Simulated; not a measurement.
# YbAsIr: a trial structure relaxed, part 2 of 3

Where does this trial cell of YbAsIr go when cell and atoms are let free?

DFT PBE, scalar-relativistic, plane waves, PAW. Earlier steps stand in the parts before.

## (3) Coarse relaxation

File input.yaml:

```yaml
crystal:
  lattice:
    - [3.91631125, 0.0, 0.0]
    - [0.0, 3.91631125, 0.0]
    - [0.0, 0.0, 4.52180995]
  atoms:
    - { symbol: Yb, position: [0.5, 0.5, 0.5] }
    - { symbol: As, position: [0.0, 0.0, 0.0] }
    - { symbol: Ir, position: [0.5, 0.5, 0.0] }
basis:
  ecutwfc: 420
kpoints:
  mp_grid: { grid: [4, 4, 4] }
hamiltonian:
  xc: pbe
scf:
  occupations: { method: gaussian, width: 0.1 }
  lower_state_search: "off"
output:
  forces: true
  stress: true
  eigenvalues: true
relax:
  adjacent_minimum: "off"
  f_tol: 0.04
  max_steps: 70
  cell: { stress_tol: 0.4 }
```

On the command line:

```sh
$ dft run input.yaml --threads 1 --pin off --max-ram 2048MiB --backend cpu --events-out ev --progress --plain --runs-dir out
```

The log of the run:

```text
Warning: RAYON_NUM_THREADS=1 ignored (pool sized by the plan → 1); use --threads N
Engine: dft, aarch64-unknown-linux-gnu
Pseudopotentials: kind: paw
Pseudopotential: Yb, paw, valence charge 24, recommended cutoff 420 eV (normal), Yb.paw
Pseudopotential: As, paw, valence charge 15, recommended cutoff 420 eV (normal), As.paw
Pseudopotential: Ir, paw, valence charge 17, recommended cutoff 420 eV (normal), Ir.paw
Functional definition: PBE
  parameter kappa = 0.804
  parameter beta = 0.06672455060314922
  exchange = pbe_x(kappa = kappa, mu = beta*pi^2/3)
  correlation = pbe_c(beta = beta)
Crystal: 3 atoms, lattice volume = 69.353 Å³
Basis set: ecut = 420 eV, 1343 PW (Γ), exchange–correlation on 54×54×64 points (8 copies of the dense FFT grid, shifted against one another)
Bands: 34, of which v1, the nominal top of the filled ones, is band 28 counted from 1 (27 counted from 0)
Symmetry: 16 space group operations
Space group: P4/mmm (ITA 123), of the structure as read, at distance tolerance 4.1e-5 Å
k-points: 18 of 64
Non-local potential: Yb, projectors of the file, l = 0: 3, l = 1: 2, l = 2: 2, l = 3: 3
Non-local potential: As, projectors of the file, l = 0: 2, l = 1: 2, l = 2: 3, l = 3: 1
Non-local potential: Ir, projectors of the file, l = 0: 3, l = 1: 2, l = 2: 2, l = 3: 1
PAW form: soft (Blöchl's): semilocal exchange-correlation on the pseudo side does not see the compensation charge
PAW one-centre angular grid: Yb, 590 points (default); XC on 64 Gauss nodes
PAW one-centre angular grid: As, 590 points (default); XC on 64 Gauss nodes
PAW one-centre angular grid: Ir, 590 points (default); XC on 64 Gauss nodes
Initial density: superposition of atomic densities (neutral atoms: chi_scale 0, normalization atom), corrected by the library's trained network
Initial wavefunctions: pseudopotential atomic-orbital guess
Functional: x = pbe(κ = 0.804, μ = 0.2195149727645171), c = pbe(β = 0.06672455060314922)
SCF iter   1: F=—  HF=-30584.763109 eV  |F-HF|=—  |Δ(HF+E_count)|=         —  Δρ=2.87e-2  dr2=6.44e-1  ethr=1.77e-3  ⟨swp⟩=5.7  Hψ=2912  notcnv=0
preconditioner: auto → LDOS  [insulator: Δε(μ)=0.118 eV  Ē_g=9.338 eV  σ=0.100 eV  W_gap=0.59  n_scr=18 (ndim 8)  ℏωp=26.8 eV  f_vac=0.013  D(μ)=1.02/eV (n_scr^D=6)  ε∞_Penn≈9.2  β→1.0]
SCF iter   2: F=—  HF=-30585.539842 eV  |F-HF|=—  |Δ(HF+E_count)|=   7.77e-1  Δρ=2.04e-1  dr2=2.93e1  ethr=1.15e-3  ⟨swp⟩=3.5  Hψ=1445  notcnv=0  defer=28  recentre
SCF iter   3: F=—  HF=-30584.742900 eV  |F-HF|=—  |Δ(HF+E_count)|=   7.97e-1  Δρ=2.62e-2  dr2=5.22e-1  ethr=1.15e-3  ⟨swp⟩=3.1  Hψ=1381  notcnv=0  defer=4
SCF iter   4: F=—  HF=-30584.698799 eV  |F-HF|=—  |Δ(HF+E_count)|=   4.41e-2  Δρ=1.54e-2  dr2=1.89e-1  ethr=9.32e-4  ⟨swp⟩=1.7  Hψ=808  notcnv=0  defer=12
SCF iter   5: F=—  HF=-30584.695612 eV  |F-HF|=—  |Δ(HF+E_count)|=   3.19e-3  Δρ=1.40e-2  dr2=1.35e-1  ethr=3.37e-4  ⟨swp⟩=1.7  Hψ=681  notcnv=0  defer=13
SCF iter   6: F=—  HF=-30584.680820 eV  |F-HF|=—  |Δ(HF+E_count)|=   1.48e-2  Δρ=5.04e-3  dr2=1.56e-2  ethr=2.42e-4  ⟨swp⟩=1.9  Hψ=763  notcnv=0  defer=12
SCF iter   7: F=—  HF=-30584.679320 eV  |F-HF|=—  |Δ(HF+E_count)|=   1.50e-3  Δρ=5.44e-3  dr2=2.05e-2  ethr=2.78e-5  ⟨swp⟩=1.6  Hψ=831  notcnv=0  defer=14
SCF iter   8: F=—  HF=-30584.677698 eV  |F-HF|=—  |Δ(HF+E_count)|=   1.62e-3  Δρ=3.94e-3  dr2=1.08e-2  ethr=2.78e-5  ⟨swp⟩=1.1  Hψ=617  notcnv=0  defer=17
SCF iter   9: F=—  HF=-30584.677040 eV  |F-HF|=—  |Δ(HF+E_count)|=   6.58e-4  Δρ=2.95e-3  dr2=5.91e-3  ethr=1.93e-5  ⟨swp⟩=1.1  Hψ=655  notcnv=0  defer=23
SCF iter  10: F=—  HF=-30584.676310 eV  |F-HF|=—  |Δ(HF+E_count)|=   7.29e-4  Δρ=8.87e-4  dr2=3.36e-4  ethr=1.06e-5  ⟨swp⟩=1.6  Hψ=613  notcnv=0  defer=24
SCF iter  11: F=—  HF=-30584.676091 eV  |F-HF|=—  |Δ(HF+E_count)|=   2.20e-4  Δρ=1.70e-4  dr2=1.72e-5  ethr=6.00e-7  ⟨swp⟩=2.4  Hψ=1114  notcnv=0  defer=24
SCF iter  12: F=—  HF=-30584.676099 eV  |F-HF|=—  |Δ(HF+E_count)|=   8.66e-6  Δρ=6.58e-5  dr2=2.92e-6  ethr=3.06e-8  ⟨swp⟩=2.3  Hψ=1074  notcnv=0  defer=24
SCF iter  13: F=—  HF=-30584.676099 eV  |F-HF|=—  |Δ(HF+E_count)|=   1.69e-7  Δρ=2.11e-5  dr2=2.22e-7  ethr=5.22e-9  ⟨swp⟩=1.9  Hψ=892  notcnv=0  defer=24
SCF iter  14: F=-30584.676099 eV  HF=-30584.676099 eV  |F-HF|=6.33e-8  |Δ(HF+E_count)|=   3.34e-9  Δρ=8.70e-6  dr2=5.66e-8  ethr=1.79e-10  ⟨swp⟩=10.9  Hψ=3339  notcnv=0
SCF 1 converged in 14 iterations: F = -30584.676099 eV  dr2 = 5.66e-8
relax step   1: F+E_penalty+E_count = -30584.67609926 eV  Δ(F+E_penalty+E_count) = +0.000e0 eV  max|allowed force component| = 6.324e-29 eV/Å  Δτ_max = 0.0000 Å  P = +9.824 GPa  Ω = 69.353 Å³  (14 SCF iters, dr2 threshold 1.00e-7 eV, accepted)
Crystal: 3 atoms, lattice volume = 70.909 Å³
Basis set: ecut = 420 eV, 1399 PW (Γ), exchange–correlation on 54×54×64 points (8 copies of the dense FFT grid, shifted against one another)
Initial density: handed on by an earlier stage of this run
Initial wavefunctions: those handed on with the density
iter 1 solved again at ethr=1.67e-4 eV; its pass at ethr=3.10e-3 eV (dr2=9.35e-2 eV) is discarded
SCF iter   1: F=—  HF=-30585.500037 eV  |F-HF|=—  |Δ(HF+E_count)|=         —  Δρ=1.23e-2  dr2=9.30e-2  ethr=1.67e-4  ⟨swp⟩=1.9  Hψ=4289  notcnv=0
preconditioner: auto → LDOS  [metal: Δε(μ)=0.033 eV  Ē_g=8.991 eV  σ=0.100 eV  W_gap=0.19  n_scr=18 (ndim 8)  ℏωp=26.5 eV  f_vac=0.012  D(μ)=1.32/eV (n_scr^D=6)  β→1.0]
SCF iter   2: F=—  HF=-30585.588017 eV  |F-HF|=—  |Δ(HF+E_count)|=   8.80e-2  Δρ=5.04e-2  dr2=1.65e0  ethr=1.66e-4  ⟨swp⟩=3.1  Hψ=1450  notcnv=0  recentre
SCF iter   3: F=—  HF=-30585.489876 eV  |F-HF|=—  |Δ(HF+E_count)|=   9.81e-2  Δρ=9.07e-3  dr2=4.93e-2  ethr=1.66e-4  ⟨swp⟩=3.0  Hψ=1596  notcnv=0  defer=17
SCF iter   4: F=—  HF=-30585.481986 eV  |F-HF|=—  |Δ(HF+E_count)|=   7.89e-3  Δρ=1.82e-3  dr2=2.73e-3  ethr=8.80e-5  ⟨swp⟩=2.2  Hψ=1040  notcnv=0  defer=17
SCF iter   5: F=—  HF=-30585.482253 eV  |F-HF|=—  |Δ(HF+E_count)|=   2.67e-4  Δρ=2.60e-3  dr2=4.84e-3  ethr=4.88e-6  ⟨swp⟩=2.1  Hψ=1026  notcnv=0  defer=17
SCF iter   6: F=—  HF=-30585.481784 eV  |F-HF|=—  |Δ(HF+E_count)|=   4.68e-4  Δρ=1.03e-3  dr2=6.65e-4  ethr=4.88e-6  ⟨swp⟩=2.0  Hψ=724  notcnv=0  defer=17
SCF iter   7: F=—  HF=-30585.481696 eV  |F-HF|=—  |Δ(HF+E_count)|=   8.88e-5  Δρ=5.84e-4  dr2=1.85e-4  ethr=1.19e-6  ⟨swp⟩=1.7  Hψ=673  notcnv=0  defer=17
SCF iter   8: F=—  HF=-30585.481677 eV  |F-HF|=—  |Δ(HF+E_count)|=   1.84e-5  Δρ=2.02e-4  dr2=2.97e-5  ethr=3.31e-7  ⟨swp⟩=2.1  Hψ=1064  notcnv=0  defer=17
SCF iter   9: F=—  HF=-30585.481673 eV  |F-HF|=—  |Δ(HF+E_count)|=   3.87e-6  Δρ=9.52e-5  dr2=5.67e-6  ethr=5.30e-8  ⟨swp⟩=2.1  Hψ=895  notcnv=0  defer=17
SCF iter  10: F=—  HF=-30585.481673 eV  |F-HF|=—  |Δ(HF+E_count)|=   4.26e-7  Δρ=4.86e-5  dr2=1.47e-6  ethr=1.01e-8  ⟨swp⟩=1.9  Hψ=859  notcnv=0  defer=17
SCF iter  11: F=-30585.481673 eV  HF=-30585.481673 eV  |F-HF|=2.27e-8  |Δ(HF+E_count)|=   1.06e-7  Δρ=6.22e-6  dr2=2.53e-8  ethr=5.36e-10  ⟨swp⟩=9.8  Hψ=3988  notcnv=0
SCF 2 converged in 11 iterations: F = -30585.481673 eV  dr2 = 2.53e-8
relax step   2: F+E_penalty+E_count = -30585.48167288 eV  Δ(F+E_penalty+E_count) = -8.056e-1 eV  max|allowed force component| = 5.049e-29 eV/Å  Δτ_max = 0.0000 Å  P = +3.243 GPa  Ω = 70.909 Å³  energy of the carried Pulay correction = -8.597e-4 eV  (11 SCF iters, dr2 threshold 3.00e-7 eV, accepted)
Crystal: 3 atoms, lattice volume = 66.935 Å³
Basis set: ecut = 420 eV, 1305 PW (Γ), exchange–correlation on 54×54×64 points (8 copies of the dense FFT grid, shifted against one another)
iter 1 solved again at ethr=7.96e-4 eV; its pass at ethr=3.10e-3 eV (dr2=4.46e-1 eV) is discarded
SCF iter   1: F=—  HF=-30586.127631 eV  |F-HF|=—  |Δ(HF+E_count)|=         —  Δρ=2.40e-2  dr2=4.45e-1  ethr=7.96e-4  ⟨swp⟩=1.5  Hψ=4548  notcnv=0
preconditioner: auto → Kerker (q_TF=auto, 2.648 Å⁻¹)  [metal: Δε(μ)=0.017 eV  Ē_g=9.029 eV  σ=0.100 eV  W_gap=0.10  n_scr=20 (ndim 8)  ℏωp=27.2 eV  f_vac=0.000  D(μ)=3.46/eV (n_scr^D=36)]
SCF iter   2: F=—  HF=-30586.097660 eV  |F-HF|=—  |Δ(HF+E_count)|=   3.00e-2  Δρ=6.13e-3  dr2=3.55e-2  ethr=7.94e-4  ⟨swp⟩=2.4  Hψ=734  notcnv=0
SCF iter   3: F=—  HF=-30586.092259 eV  |F-HF|=—  |Δ(HF+E_count)|=   5.40e-3  Δρ=3.80e-3  dr2=1.64e-2  ethr=6.33e-5  ⟨swp⟩=2.2  Hψ=1128  notcnv=0  defer=1
SCF iter   4: F=—  HF=-30586.090095 eV  |F-HF|=—  |Δ(HF+E_count)|=   2.16e-3  Δρ=8.79e-4  dr2=1.14e-3  ethr=2.93e-5  ⟨swp⟩=2.2  Hψ=949  notcnv=0  defer=1
SCF iter   5: F=—  HF=-30586.089925 eV  |F-HF|=—  |Δ(HF+E_count)|=   1.70e-4  Δρ=3.39e-4  dr2=1.40e-4  ethr=2.04e-6  ⟨swp⟩=2.8  Hψ=1281  notcnv=0  defer=1
SCF iter   6: F=—  HF=-30586.089958 eV  |F-HF|=—  |Δ(HF+E_count)|=   3.30e-5  Δρ=1.24e-4  dr2=2.20e-5  ethr=2.51e-7  ⟨swp⟩=2.7  Hψ=1193  notcnv=0  defer=1
SCF iter   7: F=—  HF=-30586.089948 eV  |F-HF|=—  |Δ(HF+E_count)|=   1.08e-5  Δρ=6.41e-5  dr2=4.91e-6  ethr=3.93e-8  ⟨swp⟩=2.9  Hψ=1226  notcnv=0  defer=1
SCF iter   8: F=—  HF=-30586.089947 eV  |F-HF|=—  |Δ(HF+E_count)|=   9.92e-7  Δρ=2.70e-5  dr2=9.94e-7  ethr=8.76e-9  ⟨swp⟩=3.2  Hψ=1285  notcnv=0  defer=1
SCF iter   9: F=-30586.089946 eV  HF=-30586.089947 eV  |F-HF|=1.64e-7  |Δ(HF+E_count)|=   1.30e-7  Δρ=1.12e-5  dr2=1.32e-7  ethr=5.36e-10  ⟨swp⟩=11.7  Hψ=3943  notcnv=0
SCF 3 converged in 9 iterations: F = -30586.089946 eV  dr2 = 1.32e-7
relax step   3: F+E_penalty+E_count = -30586.08994649 eV  Δ(F+E_penalty+E_count) = -6.083e-1 eV  max|allowed force component| = 1.058e-29 eV/Å  Δτ_max = 0.0000 Å  P = +5.281 GPa  Ω = 66.935 Å³  energy of the carried Pulay correction = +8.906e-5 eV  (9 SCF iters, dr2 threshold 3.00e-7 eV, accepted)
[... 17 lines left out ...]
relax step   4: F+E_penalty+E_count = -30586.34089810 eV  Δ(F+E_penalty+E_count) = -2.510e-1 eV  max|allowed force component| = 7.330e-28 eV/Å  Δτ_max = 0.0000 Å  P = +3.112 GPa  Ω = 67.923 Å³  energy of the carried Pulay correction = -6.113e-4 eV  (11 SCF iters, dr2 threshold 3.00e-7 eV, accepted)
[... 14 lines left out ...]
relax step   5: F+E_penalty+E_count = -30586.40738196 eV  Δ(F+E_penalty+E_count) = -6.648e-2 eV  max|allowed force component| = 8.835e-29 eV/Å  Δτ_max = 0.0000 Å  P = -0.208 GPa  Ω = 70.135 Å³  energy of the carried Pulay correction = -1.633e-3 eV  (9 SCF iters, dr2 threshold 3.00e-7 eV, accepted)
[... 13 lines left out ...]
relax step   6: F+E_penalty+E_count = -30586.41145011 eV  Δ(F+E_penalty+E_count) = -4.068e-3 eV  max|allowed force component| = 4.207e-29 eV/Å  Δτ_max = 0.0000 Å  P = -0.300 GPa  Ω = 70.133 Å³  energy of the carried Pulay correction = -1.702e-3 eV  (8 SCF iters, dr2 threshold 3.00e-7 eV, accepted)
[... 10 lines left out ...]
relax step   7: F+E_penalty+E_count = -30586.41187917 eV  Δ(F+E_penalty+E_count) = -4.291e-4 eV  max|allowed force component| = 6.889e-29 eV/Å  Δτ_max = 0.0000 Å  P = +0.062 GPa  Ω = 69.834 Å³  energy of the carried Pulay correction = -1.608e-3 eV  (6 SCF iters, dr2 threshold 3.00e-7 eV, accepted)
[... 13 lines left out ...]
relax step   8: F+E_penalty+E_count = -30586.43594134 eV  Δ(F+E_penalty+E_count) = -2.406e-2 eV  max|allowed force component| = 1.367e-28 eV/Å  Δτ_max = 0.0000 Å  P = +0.653 GPa  Ω = 69.834 Å³  stress off target by 1.69e0 GPa  SCF on the basis re-selected at this cell (its energy is not comparable with the rows above)  (8 SCF iters)
[... 14 lines left out ...]
relax step   9: F+E_penalty+E_count = -30586.43944036 eV  Δ(F+E_penalty+E_count) = -3.499e-3 eV  max|allowed force component| = 4.207e-29 eV/Å  Δτ_max = 0.0000 Å  P = +0.108 GPa  Ω = 70.342 Å³  energy of the carried Pulay correction = -1.417e-4 eV  (8 SCF iters, dr2 threshold 3.00e-7 eV, accepted)
iter 1 solved again at ethr=7.38e-9 eV; its pass at ethr=3.10e-3 eV (dr2=4.13e-6 eV) is discarded
SCF iter   1: F=—  HF=-30586.439541 eV  |F-HF|=—  |Δ(HF+E_count)|=         —  Δρ=6.56e-5  dr2=1.22e-7  ethr=7.38e-9  ⟨swp⟩=5.0  Hψ=5062  notcnv=0
preconditioner: auto → Kerker (q_TF=auto, 2.627 Å⁻¹)  [metal: Δε(μ)=0.050 eV  Ē_g=8.639 eV  σ=0.100 eV  W_gap=0.28  n_scr=20 (ndim 8)  ℏωp=26.6 eV  f_vac=0.000  D(μ)=6.25/eV (n_scr^D=74)]
SCF iter   2: F=—  HF=-30586.439576 eV  |F-HF|=—  |Δ(HF+E_count)|=   3.57e-5  Δρ=3.34e-5  dr2=3.42e-8  ethr=2.18e-10  ⟨swp⟩=2.2  Hψ=1099  notcnv=0
SCF iter   3: F=—  HF=-30586.439582 eV  |F-HF|=—  |Δ(HF+E_count)|=   5.22e-6  Δρ=5.60e-6  dr2=3.20e-9  ethr=6.11e-11  ⟨swp⟩=2.1  Hψ=1010  notcnv=0
iter 4 did not close the SCF: its close was put off for the readings that it lacked (scf_convergence_deferred on its scf_iter line)
SCF iter   4: F=-30586.439582 eV  HF=-30586.439582 eV  |F-HF|=1.13e-8  |Δ(HF+E_count)|=   1.25e-7  Δρ=2.02e-6  dr2=1.20e-9  ethr=5.72e-12  ⟨swp⟩=2.1  Hψ=1118  notcnv=0
iter 5 did not close the SCF: its close was put off for the readings that it lacked (scf_convergence_deferred on its scf_iter line)
SCF iter   5: F=-30586.439582 eV  HF=-30586.439582 eV  |F-HF|=3.64e-11  |Δ(HF+E_count)|=   1.14e-8  Δρ=6.37e-7  dr2=3.76e-10  ethr=2.14e-12  ⟨swp⟩=2.1  Hψ=1019  notcnv=0
SCF iter   6: F=-30586.439582 eV  HF=-30586.439582 eV  |F-HF|=2.76e-10  |Δ(HF+E_count)|=  1.67e-10  Δρ=5.00e-7  dr2=2.00e-10  ethr=1.00e-12  ⟨swp⟩=4.8  Hψ=2932  notcnv=0
SCF 10 converged in 6 iterations: F = -30586.439582 eV  dr2 = 2.00e-10
relax step  10: F+E_penalty+E_count = -30586.43958175 eV  Δ(F+E_penalty+E_count) = -1.414e-4 eV  max|allowed force component| = 4.207e-29 eV/Å  Δτ_max = 0.0000 Å  P = +0.106 GPa  Ω = 70.342 Å³  stress off target by 1.63e-1 GPa  SCF on the basis re-selected at this cell (its energy is not comparable with the rows above)  (6 SCF iters)
basis re-selected at this cell: Δ(F+E_penalty+E_count) = -1.414e-4 eV, ΔP = -0.002 GPa vs the last step (what re-selecting the basis moved, of the pressure what is left beyond the Pulay correction that the steps carried, after the strain that the cell walked since its last selection, with what the two solves' SCF thresholds leave and, on support functions, any second-order correction that the steps lacked; it is no measure of the basis error at this ecutwfc). This SCF's stress stands 1.63e-1 GPa from its target on what of the cell is left free (relax.cell.stress_tol is 4.00e-1 GPa) and its largest allowed force component is 4.21e-29 eV/Å (relax.f_tol is 4.00e-2 eV/Å): within both
SCF converged after 6 iterations
Free energy (F): -30586.439582 eV
Harris-Foulkes:  -30586.439582 eV  (|F-HF|=2.76e-10)
Internal energy: -30586.408306 eV  (E = F + TS)
E sigma→0 (E₀):  -30586.423944 eV
Entropy (-TS):   -0.031275 eV (-10.425 meV/atom)
Fermi energy:    13.544632 eV
--- Per-component energies (eV) ---
  E_band       = -386.173166
  E_kinetic    = 1083.720141
  E_local      = -9470.049916  (includes V_loc(G=0)·N_el)
  E_nonlocal   = -45.871661
  E_hartree    = 4256.774170
  E_xc         = -510.576848
  E_vxc        = -582.875817  (∫ρ·V_xc dr)
  E_paw        = -18413.615296  (= ΣΔE_a)
  E_vpaw       = 115.354720  (= ΣTr[D̂ρ^β])
  E_aug_tail   = 0.000073  (compensation charges beyond the density's cutoff)
  E_ewald      = -7486.788969
  E_smearing   = -0.031275  (= −TS)
  E_closure    = 0.000000  (closes the sum)
  Σ components = -30586.439582   (vs F -30586.439582, Δ=0.00e0)
--- Forces (eV/Å), atoms counted from 1 ---
  atom   1  Yb     0.00000000     0.00000000     0.00000000
  atom   2  As     0.00000000    -0.00000000    -0.00000000
  atom   3  Ir     0.00000000     0.00000000     0.00000000
  max |Σ_I F_I| component: 1.17e-28 eV/Å
--- Stress (GPa, compression-positive) ---
        0.077259       0.000000       0.000000
        0.000000       0.077259       0.000000
        0.000000       0.000000       0.162870
  P = ⅓ Tr σ = 0.1058 GPa (1.058 kbar)
--- Band table (eV; the first three rows and the last of 18) ---
  k-point 0: bands = ["-77.8320", "-37.9926", "-34.8337", "-34.8337", "-34.6964", "-22.3843", "-22.3478", "-22.3478", "-22.2919", "-22.2759", "-10.3288", "-10.3072", "-10.3072", "1.1033", "9.6327", "10.1417", "10.5594", "11.4498", "11.5462", "11.5462", "12.1080", "12.9556", "12.9556", "13.1232", "13.1738", "13.2077", "13.2077", "13.2341", "13.4224", "13.4224", "15.1175", "16.0077", "19.4529", "19.4529"]
  k-point 1: bands = ["-77.8320", "-37.9956", "-34.8337", "-34.8337", "-34.6913", "-22.3843", "-22.3478", "-22.3478", "-22.2919", "-22.2759", "-10.3634", "-10.3080", "-10.3080", "1.1603", "9.0355", "10.1635", "11.0097", "11.4500", "11.6372", "11.6372", "12.9790", "12.9790", "13.0048", "13.1852", "13.2197", "13.2197", "13.2389", "13.3884", "13.3884", "13.4033", "14.9887", "16.0999", "19.0802", "19.0802"]
  k-point 2: bands = ["-77.8320", "-37.9985", "-34.8337", "-34.8337", "-34.6862", "-22.3843", "-22.3478", "-22.3478", "-22.2919", "-22.2759", "-10.3977", "-10.3088", "-10.3088", "1.2177", "8.6223", "10.1857", "11.4502", "11.5570", "11.7330", "11.7330", "13.0141", "13.0141", "13.1980", "13.2274", "13.2274", "13.2438", "13.2560", "13.3468", "13.3468", "14.3725", "14.8627", "16.4649", "17.4877", "18.7303"]
  k-point 17: bands = ["-77.8314", "-37.9818", "-34.8502", "-34.8502", "-34.6836", "-22.3819", "-22.3490", "-22.3490", "-22.2927", "-22.2676", "-10.5203", "-10.5203", "-10.3422", "2.5811", "9.7307", "9.7307", "10.8393", "10.8393", "11.3451", "11.8079", "12.8379", "13.1937", "13.2007", "13.2007", "13.2399", "13.2793", "13.2833", "13.2833", "13.7443", "14.2334", "15.6969", "16.5441", "17.1468", "17.1468"]
--- Relaxed structure (8 steps of the walk, 8 accepted, 2 SCFs on fresh bases) ---
  F+E_penalty+E_count = -30586.43958175 eV   max|allowed force component| = 4.207e-29 eV/Å   (the final SCF, on the basis selected at the relaxed cell)
  cell:  # Å, volume = 70.3420 Å³
    - [3.594873790190093, -1.537494602011763e-33, 0.0]
    - [-1.537494602011763e-33, 3.594873790190093, 0.0]
    - [0.0, 0.0, 5.443114233796026]
  atoms:
    - { symbol: Yb, position: [0.49999999999999994, 0.49999999999999994, 0.5] }
    - { symbol: As, position: [1.2015102765602722e-33, 6.344363579279032e-34, 0.0] }
    - { symbol: Ir, position: [0.49999999999999994, 0.49999999999999994, 0.0] }
```

Run time: 44 s. Hardware: 1 thread of Arm Neoverse V1, shared host; peak memory 0.38 GiB.

Step by step:

```
step  E - E(step 1) (eV/cell)  largest force component (eV/Å)  pressure (GPa)  volume (Å³)
   1                   0.0000                          0.0000            9.82        69.35
   2                  -0.8056                          0.0000            3.24        70.91
   3                  -1.4138                          0.0000            5.28        66.93
   4                  -1.6648                          0.0000            3.11        67.92
   5                  -1.7313                          0.0000           -0.21        70.14
   6                  -1.7354                          0.0000           -0.30        70.13
   7                  -1.7358                          0.0000            0.06        69.83
   8                  -1.7598                          0.0000            0.65        69.83
   9                  -1.7633                          0.0000            0.11        70.34
  10                  -1.7635                          0.0000            0.11        70.34
```

Step 1 is the start. Steps 8, 10 each repeat the geometry before them on a plane-wave basis chosen anew, so the energy can jump there without any move.

|  | before | after | change |
| --- | --- | --- | --- |
| a (Å) | 3.916 | 3.595 | -8.2 % |
| b (Å) | 3.916 | 3.595 | -8.2 % |
| c (Å) | 4.522 | 5.443 | +20.4 % |
| volume (Å³/atom) | 23.12 | 23.45 | +1.4 % |
| shortest distance (Å) | 2.261 | 2.542 | +12.4 % |
| space group (0.01 Å) | P4/mmm | P4/mmm | same |

The run keeps the 16 symmetry operations of the start, so it could not have lowered the symmetry.

(Continued in part 3 of 3.)
